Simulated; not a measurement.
# SiPdPt3: from a guess to a relaxed structure, part 2 of 2

Aim: relax a trial structure of SiPdPt3 and see where it ends.

DFT PBE, scalar-relativistic, plane waves, PAW. The steps go on from the part before.

## 4. Spin check on a coarse mesh

The input, input.yaml:

```yaml
crystal:
  lattice:
    - [4.4919937064, 0.0, 0.0]
    - [0.0, 4.4919937064, 0.0]
    - [0.0, 0.0, 4.4919937064]
  atoms:
    - { symbol: Si, position: [0.5, 0.5, 0.5] }
    - { symbol: Pd, position: [0.0, 0.0, 0.0], spin: 1.0 }
    - { symbol: Pt, position: [0.0, 0.5, 0.5] }
    - { symbol: Pt, position: [0.5, 0.0, 0.5] }
    - { symbol: Pt, position: [0.5, 0.5, 0.0] }
basis:
  ecutwfc: 420
kpoints:
  mp_grid: { grid: [4, 4, 4] }
hamiltonian:
  xc: pbe
scf:
  occupations: { method: gaussian, width: 0.1 }
  lower_state_search: "off"
output:
  forces: true
  stress: true
  eigenvalues: true
  populations: true
magnetization:
  spin_polarized: true
```

The run is started by

```sh
$ dft run input.yaml --threads 1 --pin off --max-ram 2560MiB --backend cpu --events-out ev --progress --plain --runs-dir out
```

The program printed, cut to the lines that bear on the results:

```text
[...]
SCF converged after 18 iterations
Magnetization: 0.0000 μB (38.0000 up, 38.0000 down)
Absolute magnetization: 0.0000 μB (∫|ρ↑−ρ↓|, with the PAW one-centre terms)
Spin contamination: 0.0000 ħ² per cell (⟨S²⟩ above its minimum at these occupations)
Per-site moments (μB) at R_I (Å): [(5.455501494415193e-7, 0.926473701945), (2.278881110589612e-5, 1.3102316744726275), (3.013809493402056e-6, 0.926473701945), (3.0138094925308503e-6, 0.926473701945), (3.0138094932855567e-6, 0.926473701945)]
Free energy (F): -45176.269826 eV
[...]
E sigma→0 (E₀):  -45176.250915 eV
Entropy (-TS):   -0.037820 eV (-7.564 meV/atom)
Fermi energy:    15.185177 eV
[...]
--- Forces (eV/Å), atoms counted from 1 ---
  atom   1  Si     0.00000000    -0.00000000     0.00000000
  atom   2  Pd    -0.00000000    -0.00000000    -0.00000000
  atom   3  Pt     0.00000000     0.00000000    -0.00000000
  atom   4  Pt     0.00000000    -0.00000000     0.00000000
  atom   5  Pt     0.00000000     0.00000000     0.00000000
[...]
--- Stress (GPa, compression-positive) ---
       -0.046157       0.000000       0.000000
        0.000000      -0.046157       0.000000
        0.000000       0.000000      -0.046157
  P = ⅓ Tr σ = -0.0462 GPa (-0.462 kbar)
--- Band table (eV; the first three rows and the last of 20) ---
[...]
--- Löwdin populations: 5 sites ---
  site symbol       q [e]    m [muB]
     0     Si      4.1861     0.0000
     1     Pd     17.3945     0.0000
     2     Pt     17.9102     0.0000
     3     Pt     17.9102     0.0000
     4     Pt     17.9102     0.0000
  spilling = 0.009064 (of n_electrons = 76.000000)
```

It took 4.9 s on 1 thread of Intel Xeon 6975P-C (Granite Rapids), shared host; peak memory 0.45 GiB.

Site by site:

```csv
atom,Löwdin electrons
Si1,4.19
Pd2,17.39
Pt3,17.91
Pt4,17.91
Pt5,17.91
```

The Löwdin counts miss 0.69 of the 76 electrons, which the atomic orbitals do not span, so they are no charges.

The same cell is solved with trial moments on Pd. The largest site moment that stays is 0.00 μB and the cell's total 0.00 μB. The workflow keeps spin only above 0.25 μB on a site, so the next run goes without spin.

## 5. Final relaxation

The end of the coarse run is made exact in the group found at a tolerance of 0.06 Å and reduced to its primitive cell.

The input, input.yaml:

```yaml
crystal:
  lattice:
    - [4.4919937064, 0.0, 0.0]
    - [0.0, 4.4919937064, 0.0]
    - [0.0, 0.0, 4.4919937064]
  atoms:
    - { symbol: Si, position: [0.5, 0.5, 0.5] }
    - { symbol: Pd, position: [0.0, 0.0, 0.0] }
    - { symbol: Pt, position: [0.0, 0.5, 0.5] }
    - { symbol: Pt, position: [0.5, 0.0, 0.5] }
    - { symbol: Pt, position: [0.5, 0.5, 0.0] }
basis:
  ecutwfc: 420
kpoints:
  mp_grid: { grid: [8, 8, 8] }
hamiltonian:
  xc: pbe
scf:
  occupations: { method: gaussian, width: 0.1 }
output:
  forces: true
  stress: true
  eigenvalues: true
  write_density: true
  write_potential: true
  elf: true
  volumetric_format: npy
relax:
  adjacent_minimum: "off"
  f_tol: 0.01
  max_steps: 80
  cell: { stress_tol: 0.05 }
```

The run is started by

```sh
$ dft run input.yaml --threads 1 --pin off --max-ram 2560MiB --backend cpu --events-out ev --progress --plain --runs-dir out
```

The program printed, cut to the lines that bear on the results:

```text
Warning: RAYON_NUM_THREADS=1 ignored (pool sized by the plan → 1); use --threads N
[...]
[... 5 set-up lines as earlier in the session ...]
[...]
Crystal: 5 atoms, lattice volume = 90.639 Å³
Basis set: ecut = 420 eV, 1791 PW (Γ), exchange–correlation on 64×64×64 points (8 copies of the dense FFT grid, shifted against one another)
Bands: 46, of which v1, the nominal top of the filled ones, is band 38 counted from 1 (37 counted from 0)
[... 1 set-up line as earlier in the session ...]
Space group: Pm-3m (ITA 221), of the structure as read, at distance tolerance 4.5e-5 Å
k-points: 35 of 512
[...]
        0.029383       0.000000       0.000000
        0.000000       0.029383      -0.000000
        0.000000      -0.000000       0.029383
  P = ⅓ Tr σ = 0.0294 GPa (0.294 kbar)
--- Band table (eV; the first three rows and the last of 35) ---
[...]
--- Relaxed structure (2 steps of the walk, 2 accepted, 1 SCFs on fresh bases) ---
  F+E_penalty+E_count = -45176.30933977 eV   max|allowed force component| = 1.911e-29 eV/Å   (the final SCF, on the basis selected at the relaxed cell)
  cell:  # Å, volume = 90.4068 Å³
    - [4.488146639666207, 1.5924030139139253e-35, -1.2037062152420224e-35]
    - [1.5924030139139253e-35, 4.488146639666207, -4.012354050806741e-36]
    - [-1.2037062152420224e-35, -4.012354050806741e-36, 4.488146639666207]
  atoms:
    - { symbol: Si, position: [0.5, 0.5, 0.5] }
    - { symbol: Pd, position: [-3.528232570340858e-36, 1.744577022518225e-38, 2.9867158625512008e-37] }
    - { symbol: Pt, position: [1.1611904661881297e-36, 0.5, 0.5] }
    - { symbol: Pt, position: [0.5, -3.349587883234992e-37, 0.5] }
    - { symbol: Pt, position: [0.5, 0.5, -1.2002689914925357e-37] }
```

Wall time 14 s (1 thread of Intel Xeon 6975P-C (Granite Rapids), shared host); peak memory 0.49 GiB.

Step by step:

| step | energy from step 1 (eV/cell) | largest force component (eV/Å) | pressure (GPa) | volume (Å³) |
| --- | --- | --- | --- | --- |
| 1 | 0.0000 | 0.0000 | -0.32 | 90.64 |
| 2 | -0.0003 | 0.0000 | 0.03 | 90.41 |
| 3 | -0.0002 | 0.0000 | 0.03 | 90.41 |

Step 1 is the start. Step 3 repeats the geometry before it on a plane-wave basis chosen anew for that cell, so its energy need not be comparable with the rows above.

|  | before | after | change |
| --- | --- | --- | --- |
| a (Å) | 4.492 | 4.488 | -0.1 % |
| b (Å) | 4.492 | 4.488 | -0.1 % |
| c (Å) | 4.492 | 4.488 | -0.1 % |
| volume (Å³/atom) | 18.13 | 18.08 | -0.3 % |
| shortest distance (Å) | 2.246 | 2.244 | -0.1 % |
| space group (0.01 Å) | Pm-3m | Pm-3m | same |

The run keeps the 48 symmetry operations of the start, so it could not have lowered the symmetry.

Density in a lattice plane of the grid's cell (edges 4.49 and 4.49 Å, at 0.500 of the third edge), which holds Si and Pt.

Ten even steps from '0' (0.06 e/Å³) to '9' (11.60 e/Å³):
```
000000002468886420000000
000000001245654210000000
000000000122322100000000
000000000001110000000000
000000000000000000000000
100000000000000000000000
322100000000000000000122
664210000000000000001246
986420000000000000002468
997421000000000000012479
986420000000000000002468
664210000000000000001246
322100000000000000000122
100000000000000000000000
000000000000000000000000
000000000001110000000000
000000000122322100000000
000000001245654210000000
000000002468886420000000
000000002579997520000000
```
Columns run along the first of these edges and rows up along the second, over one cell in 24 and 20 even steps from the bottom left corner. Atoms in the plane (fractional): Si at (0.50, 0.50), Pt at (0.00, 0.50), Pt at (0.50, 1.00).

ELF in the same plane.

Ten even steps from ' ' (0.08) to '@' (0.68):
```
      ....::--==##%%@@@@@@@@@@%%##==--::....    
      ....::::==++##%%@@@@@@%%##++==::::....    
..........::::--==++**######**++==--::::........
::::::::::::::----====++++++====----::::::::::::
------::::::----==++++++**++++++==----::::::----
++++==------==++**####%%%%%%####**++==------==++
%%%%##++==--==**##################**==--==++##%%
@@@@%%##++==++####**==------==**####++==++##%%@@
@@@@@@%%**++++####++::::--::::++####++++**%%@@@@
@@@@@@%%**++**%%##==::--++--::==##%%**++**%%@@@@
@@@@@@%%**++++####++::::--::::++####++++**%%@@@@
@@@@%%##++==++####**==------==**####++==++##%%@@
%%%%##++==--==**##################**==--==++##%%
++++==------==++**####%%%%%%####**++==------==++
------::::::----==++++++**++++++==----::::::----
::::::::::::::----====++++++====----::::::::::::
..........::::--==++**######**++==--::::........
      ....::::==++##%%@@@@@@%%##++==::::....    
      ....::--==##%%@@@@@@@@@@%%##==--::....    
        ..::--++##@@@@@@@@@@@@@@##++--::..      
```
Columns run along the first of these edges and rows up along the second, over one cell in 24 and 20 even steps from the bottom left corner. Atoms in the plane (fractional): Si at (0.50, 0.50), Pt at (0.00, 0.50), Pt at (0.50, 1.00).

Both are smooth fields of the valence electrons: close to the nuclei they are not physical.

Outside the cores ELF peaks at 0.61 in the shell around Si, 0.9 Å from Si.

## 6. Variant: occupations.method methfessel_paxton, occupations.width 0.3, scf.algorithm direct_min

The input, input.yaml:

```yaml
crystal:
  lattice:
    - [4.4881466397, 0.0, 0.0]
    - [0.0, 4.4881466397, 0.0]
    - [0.0, 0.0, 4.4881466397]
  atoms:
    - { symbol: Si, position: [0.5, 0.5, 0.5] }
    - { symbol: Pd, position: [0.0, 0.0, 0.0] }
    - { symbol: Pt, position: [0.0, 0.5, 0.5] }
    - { symbol: Pt, position: [0.5, 0.0, 0.5] }
    - { symbol: Pt, position: [0.5, 0.5, 0.0] }
basis:
  ecutwfc: 420
kpoints:
  mp_grid: { grid: [8, 8, 8] }
hamiltonian:
  xc: pbe
scf:
  occupations: { method: methfessel_paxton, width: 0.3 }
  algorithm: direct_min
output:
  forces: true
  eigenvalues: true
  stress: true
```

The run is started by

```sh
$ dft run input.yaml --threads 1 --pin off --max-ram 2560MiB --backend cpu --events-out ev --progress --plain --runs-dir out
```

The program printed, cut to the lines that bear on the results:

```text
Warning: RAYON_NUM_THREADS=1 ignored (pool sized by the plan → 1); use --threads N
[...]
[... 5 set-up lines as earlier in the session ...]
[...]
Crystal: 5 atoms, lattice volume = 90.407 Å³
Basis set: ecut = 420 eV, 1791 PW (Γ), exchange–correlation on 60×60×60 points (8 copies of the dense FFT grid, shifted against one another)
Bands: 46, of which v1, the nominal top of the filled ones, is band 38 counted from 1 (37 counted from 0)
[... 2 set-up lines as earlier in the session ...]
k-points: 35 of 512
[...]
SCF converged after 11 iterations
Stability not checked: this state was not tested for a lower state beside it, because cold or Methfessel-Paxton smearing, or corrected tetrahedra, fill the levels in a way that the test cannot read (fill_not_monotonic; see scf.lower_state_search)
Free energy (F): -45176.295830 eV
[...]
E sigma→0 (E₀):  -45176.299192 eV
Entropy (-TS):   0.013447 eV (2.689 meV/atom)
Fermi energy:    15.196473 eV
[...]
--- Forces (eV/Å), atoms counted from 1 ---
  atom   1  Si     0.00000000    -0.00000000    -0.00000000
  atom   2  Pd     0.00000000     0.00000000     0.00000000
  atom   3  Pt     0.00000000     0.00000000     0.00000000
  atom   4  Pt    -0.00000000    -0.00000000     0.00000000
  atom   5  Pt    -0.00000000     0.00000000     0.00000000
[...]
--- Stress (GPa, compression-positive) ---
       -0.065303       0.000000       0.000000
       -0.000000      -0.065303       0.000000
        0.000000       0.000000      -0.065303
  P = ⅓ Tr σ = -0.0653 GPa (-0.653 kbar)
--- Band table (eV; the first three rows and the last of 35) ---
[...]
```

It took 20 s on 1 thread of Intel Xeon 6975P-C (Granite Rapids), shared host; peak memory 0.69 GiB.

| run | ending | energy change | pressure (GPa) | gap (eV) | force (eV/Å) | cycles | time |
| --- | --- | --- | --- | --- | --- | --- | --- |
| step 5 | converged | 0 | 0.0 | 0.00 | 0.00 | - | 14 s |
| variant | converged | -0.3 meV/atom (σ→0) | -0.1 | 0.00 | 0.00 | 11 | 20 s |

Changing the smearing and solver hardly moves the energy: -0.3 meV/atom.

## 7. Results

This closing draws on all 2 parts. Changes of volume or cell count from the first structure of part 1.

| quantity | value |
| --- | --- |
| symmetry at the end (tolerance 0.05 Å) | space group Pm-3m (No. 221) |
| conventional cell | a = 4.488 Å, b = 4.488 Å, c = 4.488 Å, α = 90.00°, β = 90.00°, γ = 90.00° |
| volume | 18.08 Å³/atom |
| energy over the elements | +0.28 eV/atom |
| gap on the mesh | none (metal) |

In words: The space group Pm-3m (No. 221) is kept, and the volume per atom shrinks by 4.9 % from the first guess. With a positive formation energy it can't be a ground state. No finished test with a distortion of lower symmetry is shown, so the end may be a saddle point. Spin-orbit coupling is left out for Pt. Other magnetic orders were not searched.
